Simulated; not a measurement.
# K: the cost of one run

Program: an electronic-structure code. Level of theory: DFT PBE, scalar-relativistic, plane waves, PAW. These are calculated values, not measurements.

1 further run of the same task is left out (it didn't finish).

### Step 1. The structure to begin with

Symmetry: I4_1/amd, No. 141, tetragonal system. The conventional cell has a = 4.416 Å, b = 4.416 Å, c = 16.092 Å, α = 90.00°, β = 90.00°, γ = 90.00°. K (site symmetry -4m2) has 4 K at 4.42 Å as nearest neighbours.

As a file:

```
K
1.0
    -2.20811    2.20811    8.04587
     2.20811   -2.20811    8.04587
     2.20811    2.20811   -8.04587
K
2
Cartesian
  2.2081 0.0000 4.0229
  0.0000 0.0000 8.0459
```

The structure comes from the Materials Project (structure only).

### Step 2. A random distortion, cell strained

The change: strain xx, yy, zz, yz, xz, xy = +4.7, +5.6, +0.6, -1.1, -1.3, -1.0 %; atoms moved by 0.25 Å root mean square, at most 0.25 Å.

Contents of input.yaml:

```yaml
crystal:
  lattice:
    - [-2.4370484987, 2.2615299939, 8.1007256924]
    - [2.2293041883, -2.4441711963, 8.0938363922]
    - [2.394167021, 2.4012897186, -8.1508497678]
  atoms:
    - { symbol: K, position: [0.3068508777, 0.7401195719, 0.5385624071] }
    - { symbol: K, position: [0.4431491223, 0.5098804281, -0.0385624071] }
basis:
  ecutwfc: 420
kpoints:
  mp_grid: { grid: [8, 8, 12] }
hamiltonian:
  xc: pbe
scf:
  occupations: { method: gaussian, width: 0.1 }
output:
  forces: true
  stress: true
  eigenvalues: true
  populations: true
```

Run with:

```sh
dft run input.yaml --threads 1 --pin off --max-ram 1331MiB --backend cpu --events-out ev --progress --plain --runs-dir out
```

What time and memory should one allow on 1 thread of an x86-64 CPU, shared host?

About 24 s, with a peak of 1.1 GiB.
